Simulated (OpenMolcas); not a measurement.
# A workflow on AlGeH4Cl (SMILES [Cl][AlH][GeH3])

Wanted: the energy (HF/ANO-RCC-MB), then the energy (CASSCF(2,2)/ANO-RCC-VDZP), then the energy along one coordinate (CASPT2(2,2)/ANO-RCC-VDZP), then the energy along one coordinate (SC-NEVPT2(2,2)/ANO-RCC-VDZP), then an energy scan (MC-PDFT[tPBE](2,2)/ANO-RCC-VDZP) of AlGeH4Cl. 

Program for the calculation: OpenMolcas 26.06.

## Step 1: The molecule

The species is AlGeH4Cl (7 atoms), meant as a singlet with charge 0. As SMILES, `[Cl][AlH][GeH3]`. The coordinates come from a PBE0-D4/def2-TZVP relaxation.

Bond lengths: Cl1–Al2 2.102 Å, Al2–Ge3 2.467 Å, Al2–H4 1.580 Å, Ge3–H5 1.540 Å, Ge3–H6 1.540 Å, Ge3–H7 1.540 Å. Angles: Cl1–Al2–Ge3 116.8°, Cl1–Al2–H4 116.5°, Ge3–Al2–H4 126.7°, Al2–Ge3–H5 111.0°, Al2–Ge3–H6 111.0°, Al2–Ge3–H7 112.3°, H5–Ge3–H6 107.2°, H5–Ge3–H7 107.6°, H6–Ge3–H7 107.6°.

## Step 2: A single-point energy at HF/ANO-RCC-MB (DKH2) (run 1)

File input.xyz:

```xyz
7

Cl    -2.499300    -1.527200    -0.126900
Al    -0.425400    -1.314700     0.144500
Ge     0.501100     0.959800    -0.093300
H      0.379500    -2.632000     0.480000
H      0.225700     1.522500    -1.499900
H     -0.144000     1.926400     0.916800
H      2.023700     0.997300     0.133100
```

File step1.inp:

```
* AlClGeH4 Hartree-Fock

&GATEWAY
 Coord=input.xyz
 Basis=ANO-RCC-MB
 Group=NoSym

&SEWARD

&SCF
 PrOrbitals=0

&LOCALISATION
 Occupied
 Freeze
 Pipek-Mezey

&LOCALISATION
 FileOrb=$Project.LocOrb
 Virtual
 Pipek-Mezey
```

Run with:

```
$ export MOLCAS_MEM=1860
$ pymolcas step1.inp > step1.log
```

The program printed:

```text
--- Start Module: gateway ---
[...]
--- Stop Module: gateway /rc=_RC_ALL_IS_WELL_ ---
[...]
      Basis functions           40
[...]
       Convergence after   8 Iterations
[...]
::    Total SCF energy                              -2802.5716769215
[...]
      Total spin, S                                     0.0000000000
[...]
      Total electronic charge=   66.000000
      Total            charge=   -0.000000
[...]
      Dipole Moment (debye):
      Origin of the operator (angstrom)=   -0.4241   -0.1151   -0.0529
                   X=  2.0969E+00               Y=  7.9809E-03               Z=  3.0899E-01           Total=  2.1196E+00
      Quadrupole Moment (debye*angstrom):
[...]
--- Start Module: localisation ---
[...]
--- Stop Module: localisation /rc=_RC_ALL_IS_WELL_ ---
--- Start Module: localisation ---
[...]
--- Stop Module: localisation /rc=_RC_ALL_IS_WELL_ ---
[...]
```

It took 8.1 s on 1 thread of Intel Xeon Platinum 8259CL at 2.50GHz (Skylake/Cascade Lake), shared host; peak memory 0.41 GiB.

## Step 3: A single-point energy at CASSCF(2,2)/ANO-RCC-VDZP (DKH2, RICD fitting) (run 2)

input.xyz is that of step 2.

File step2.inp:

```
>>> EXPORT MOLCAS_PRINT=2

&GATEWAY
  COORD = input.xyz
  BASIS = ANO-RCC-MB
  GROUP = NoSym

&SEWARD

&RASSCF
  FILEORB = $CurrDir/step1.LocOrb
  ALTER = 2
  1 29 33
  1 34 38
  SPIN = 1
  NACTEL = 2 0 0
  INACTIVE = 32
  RAS2 = 2
  ORBLISTING = Nothing
>>> COPY $Project.RunFile RUNFIL1
>>> COPY $Project.RasOrb INPORB

&GATEWAY
  COORD = input.xyz
  BASIS = ANO-RCC-VDZP
  GROUP = NoSym
  RICD

&SEWARD
>>> COPY $Project.RunFile RUNFIL2

&EXPBAS

&RASSCF
  FILEORB = $Project.ExpOrb
  SPIN = 1
  NACTEL = 2 0 0
  INACTIVE = 32
  RAS2 = 2
  ORBLISTING = Nothing
```

Run with:

```
$ export MOLCAS_MEM=1860
$ pymolcas step2.inp > step2.log
```

The program printed:

```text
--- Start Module: gateway ---
[...]
      Basis functions           40
[...]
      Number of active orbitals                  2
[...]
      Spin quantum number                      0.0
[...]
      Active orbitals                            2
[...]
      Number of CSFs                             3
[...]
      Number of root(s) required                 1
[...]
      Convergence after  9 iterations
[...]
      printout of CI-coefficients larger than  0.05 for root  1
      energy=   -2802.586662
      conf/sym  11     Coeff  Weight
             1  20   0.99279 0.98563
             3  02  -0.11988 0.01437
      Natural orbitals and occupation numbers for root  1
      sym 1:   1.971257   0.028743
      ************************************************************************************************************************
      *                                                    Final results                                                     *
[...]
::    RASSCF root number  1 Total energy:  -2802.58666159
[...]
      Basis functions           83
[...]
      Convergence after 11 iterations
[...]
      Natural orbitals and occupation numbers for root  1
      sym 1:   1.975208   0.024792
      ************************************************************************************************************************
      *                                                    Final results                                                     *
[...]
::    RASSCF root number  1 Total energy:  -2802.71851422
[...]
      Total electronic charge=   66.000000
      Total            charge=   -0.000000
[...]
      Dipole Moment (debye):
      Origin of the operator (angstrom)=   -0.4241   -0.1151   -0.0529
                   X=  1.3924E+00               Y= -4.2320E-02               Z=  1.2125E-01           Total=  1.3983E+00
      Quadrupole Moment (debye*angstrom):
[...]
```

Run time: 21 s. Hardware: 1 thread of Intel Xeon Platinum 8259CL at 2.50GHz (Skylake/Cascade Lake), shared host; peak memory 0.41 GiB.

## Step 4: An energy scan at CASPT2(2,2)/ANO-RCC-VDZP (DKH2, RICD fitting, ipea shift 0.25 Eh, pt2 variant SS) (run 3)

File step3.input:

```
* AlClGeH4 CASPT2
>>> COPY $CurrDir/step2.RasOrb $Project.RasOrb
>>> ForEach K in (1, 2, 3, 4, 5, 6, 7, 8, 9)

&gateway
  coord = $CurrDir/point$K.xyz
  basis = ANO-RCC-VDZP
  group = NoSym
  ricd

&seward

&rasscf
  fileorb = $Project.RasOrb
  spin = 1
  nactel = 2 0 0
  inactive = 32
  ras2 = 2
  orblisting = Nothing

&caspt2
  imaginary = 0.2
  frozen = 19
>>> EndDo
```

Run with:

```
$ export MOLCAS_MEM=1860
$ pymolcas step3.input > step3.log
```

The program printed:

```text
[...]
      Basis functions           83
[...]
      Number of active orbitals                  2
[...]
      Spin quantum number                      0.0
[...]
      Active orbitals                            2
[...]
      Number of CSFs                             3
[...]
      Number of root(s) required                 1
[...]
      Convergence after 10 iterations
[...]
      printout of CI-coefficients larger than  0.05 for root  1
      energy=   -2802.708633
      conf/sym  11     Coeff  Weight
             1  20   0.99563 0.99128
             3  02  -0.09336 0.00872
      Natural orbitals and occupation numbers for root  1
      sym 1:   1.982567   0.017433
      ************************************************************************************************************************
      *                                                    Final results                                                     *
[...]
::    RASSCF root number  1 Total energy:  -2802.70863259
[...]
::    CASPT2 Root  1     Total energy:  -2803.18214299
[...]
      Convergence after 10 iterations
[...]
      Natural orbitals and occupation numbers for root  1
      sym 1:   1.975197   0.024803
      ************************************************************************************************************************
      *                                                    Final results                                                     *
[...]
      Convergence after 12 iterations
[...]
      Convergence after 12 iterations
[...]
      Convergence after 10 iterations
[...]
::    RASSCF root number  1 Total energy:  -2802.60407126
[...]
::    CASPT2 Root  1     Total energy:  -2803.06106402
[...]
      Convergence after 10 iterations
[...]
::    RASSCF root number  1 Total energy:  -2802.60132941
[...]
      Reference weight:           0.87036
[...]
::    CASPT2 Root  1     Total energy:  -2803.05784127
[...]
```

Wall time 2.2 min (1 thread of Intel Xeon Platinum 8259CL at 2.50GHz (Skylake/Cascade Lake), shared host); peak memory 0.25 GiB.

The scan, from its lowest point:

| H5–Ge3 (Å) | energy (kJ/mol) |
| --- | --- |
| 1.386 | 17.8 |
| 1.540 | 0.0 |
| 1.694 | 19.6 |
| 1.925 | 77.6 |
| 2.233 | 162.9 |
| 2.618 | 247.5 |
| 3.080 | 306.4 |
| 3.696 | 335.7 |
| 4.619 | 344.2 |

## Step 5: The energy along one coordinate at SC-NEVPT2(2,2)/ANO-RCC-VDZP (DKH2, RICD fitting, pt2 variant SC-NEVPT2) (run 4)

File step4.inp:

```
* AlClGeH4 NEVPT2
>>> EXPORT MOLCAS_PRINT=2
>>> COPY $CurrDir/step2.RasOrb $Project.RasOrb
>>> ForEach K in (1, 2, 3, 4, 5, 6, 7, 8, 9)

&GATEWAY
 Coord=$CurrDir/point$K.xyz
 Basis=ANO-RCC-VDZP
 Group=NoSym
 RICD

&SEWARD

&RASSCF
 FileOrb=$Project.RasOrb
 Spin=1
 Nactel=2 0 0
 Inactive=32
 Ras2=2
 OrbListing=Nothing

&CASPT2
 SC-NEVPT2
 Frozen=19
>>> EndDo
```

Run with:

```
$ export MOLCAS_MEM=1860
$ pymolcas step4.inp > step4.log
```

The program printed:

```text
--- Start Module: gateway ---
[...]
      Basis functions           83
[...]
      Number of active orbitals                  2
[...]
      Spin quantum number                      0.0
[...]
      Active orbitals                            2
[...]
      Number of CSFs                             3
[...]
      Number of root(s) required                 1
[...]
      Convergence after 10 iterations
[...]
      printout of CI-coefficients larger than  0.05 for root  1
      energy=   -2802.708633
      conf/sym  11     Coeff  Weight
             1  20   0.99563 0.99128
             3  02  -0.09336 0.00872
      Natural orbitals and occupation numbers for root  1
      sym 1:   1.982567   0.017433
      ************************************************************************************************************************
      *                                                    Final results                                                     *
[...]
::    RASSCF root number  1 Total energy:  -2802.70863259
[...]
::    SC-NEVPT2 Root  1     Total energy:  -2803.17847846
[...]
      Convergence after 10 iterations
[...]
      Natural orbitals and occupation numbers for root  1
      sym 1:   1.975197   0.024803
      ************************************************************************************************************************
      *                                                    Final results                                                     *
[...]
      Convergence after 12 iterations
[...]
      Convergence after 12 iterations
[...]
      Convergence after 10 iterations
[...]
::    RASSCF root number  1 Total energy:  -2802.60407126
[...]
::    SC-NEVPT2 Root  1     Total energy:  -2803.06067569
[...]
      Convergence after 10 iterations
[...]
::    RASSCF root number  1 Total energy:  -2802.60132941
[...]
::    SC-NEVPT2 Root  1     Total energy:  -2803.05761734
[...]
```

Run time: 2.2 min. Hardware: 1 thread of Intel Xeon Platinum 8259CL at 2.50GHz (Skylake/Cascade Lake), shared host; peak memory 0.25 GiB.

The scan, from its lowest point:

```
H5–Ge3 (Å)  energy (kJ/mol)
     1.386             19.7
     1.540              0.0
     1.694             18.3
     1.925             74.9
     2.233            159.2
     2.618            242.9
     3.080            300.7
     3.696            329.0
     4.619            337.0
```

## Step 6: The energy along one coordinate at MC-PDFT[tPBE](2,2)/ANO-RCC-VDZP (DKH2, RICD fitting) (run 5)

File step5.input:

```
* AlClGeH4 MC-PDFT
>>> COPY $CurrDir/step2.RasOrb $Project.RasOrb
>>> ForEach K in (1, 2, 3, 4, 5, 6, 7, 8, 9)

&GATEWAY
 Coord=$CurrDir/point$K.xyz
 Basis=ANO-RCC-VDZP
 Group=NoSym
 RICD

&SEWARD

&RASSCF
 FileOrb=$Project.RasOrb
 Spin=1
 Nactel=2 0 0
 Inactive=32
 Ras2=2
 OrbListing=Nothing

&MCPDFT
 KSDFT=T:PBE
>>> EndDo
```

Run with:

```
$ export MOLCAS_MEM=1860
$ pymolcas step5.input > step5.log
```

The program printed:

```text
--- Start Module: gateway ---
[...]
      Basis functions           83
[...]
      Number of active orbitals                  2
[...]
      Spin quantum number                      0.0
[...]
      Active orbitals                            2
[...]
      Number of CSFs                             3
[...]
      Number of root(s) required                 1
[...]
      Convergence after 10 iterations
[...]
      printout of CI-coefficients larger than  0.05 for root  1
      energy=   -2802.708633
      conf/sym  11     Coeff  Weight
             1  20   0.99563 0.99128
             3  02  -0.09336 0.00872
      Natural orbitals and occupation numbers for root  1
      sym 1:   1.982567   0.017433
      ************************************************************************************************************************
      *                                                    Final results                                                     *
[...]
::    RASSCF root number  1 Total energy:  -2802.70863259
[...]
::    MCPDFT root number  1 Total energy:  -2805.05552356
[...]
      Convergence after 10 iterations
[...]
      Natural orbitals and occupation numbers for root  1
      sym 1:   1.975197   0.024803
      ************************************************************************************************************************
      *                                                    Final results                                                     *
[...]
      Convergence after 12 iterations
[...]
      Convergence after 12 iterations
[...]
      Convergence after 10 iterations
[...]
::    RASSCF root number  1 Total energy:  -2802.60407126
[...]
::    MCPDFT root number  1 Total energy:  -2804.93631444
[...]
      Convergence after 10 iterations
[...]
::    RASSCF root number  1 Total energy:  -2802.60132941
[...]
::    MCPDFT root number  1 Total energy:  -2804.93390341
[...]
```

Run time: 2.3 min. Hardware: 1 thread of Intel Xeon Platinum 8259CL at 2.50GHz (Skylake/Cascade Lake), shared host; peak memory 0.25 GiB.

The scan, from its lowest point:

| H5–Ge3 (Å) | energy (kJ/mol) |
| --- | --- |
| 1.386 | 22.5 |
| 1.540 | 0.0 |
| 1.694 | 14.9 |
| 1.925 | 67.5 |
| 2.233 | 150.6 |
| 2.618 | 238.6 |
| 3.080 | 303.8 |
| 3.696 | 335.5 |
| 4.619 | 341.8 |

## Step 7: Results

| quantity | value |
| --- | --- |
| run 1, HF/ANO-RCC-MB: total energy | -2802.57168 Eh |
| run 1, HF/ANO-RCC-MB: dipole moment | 2.12 D |
| run 1, HF/ANO-RCC-MB: HOMO energy | -11.04 eV |
| run 1, HF/ANO-RCC-MB: LUMO energy | 0.11 eV |
| run 1, HF/ANO-RCC-MB: HOMO–LUMO gap | 11.15 eV |
| run 2, CASSCF(2,2)/ANO-RCC-VDZP: total energy | -2802.71851 Eh |
| run 2, CASSCF(2,2)/ANO-RCC-VDZP: dipole moment (CASSCF density) | 1.40 D |
| run 3, CASPT2(2,2)/ANO-RCC-VDZP: lowest energy of the scan | -2803.18893 Eh |
| run 4, SC-NEVPT2(2,2)/ANO-RCC-VDZP: lowest energy of the scan | -2803.18597 Eh |
| run 5, MC-PDFT[tPBE](2,2)/ANO-RCC-VDZP: lowest energy of the scan | -2805.06409 Eh |
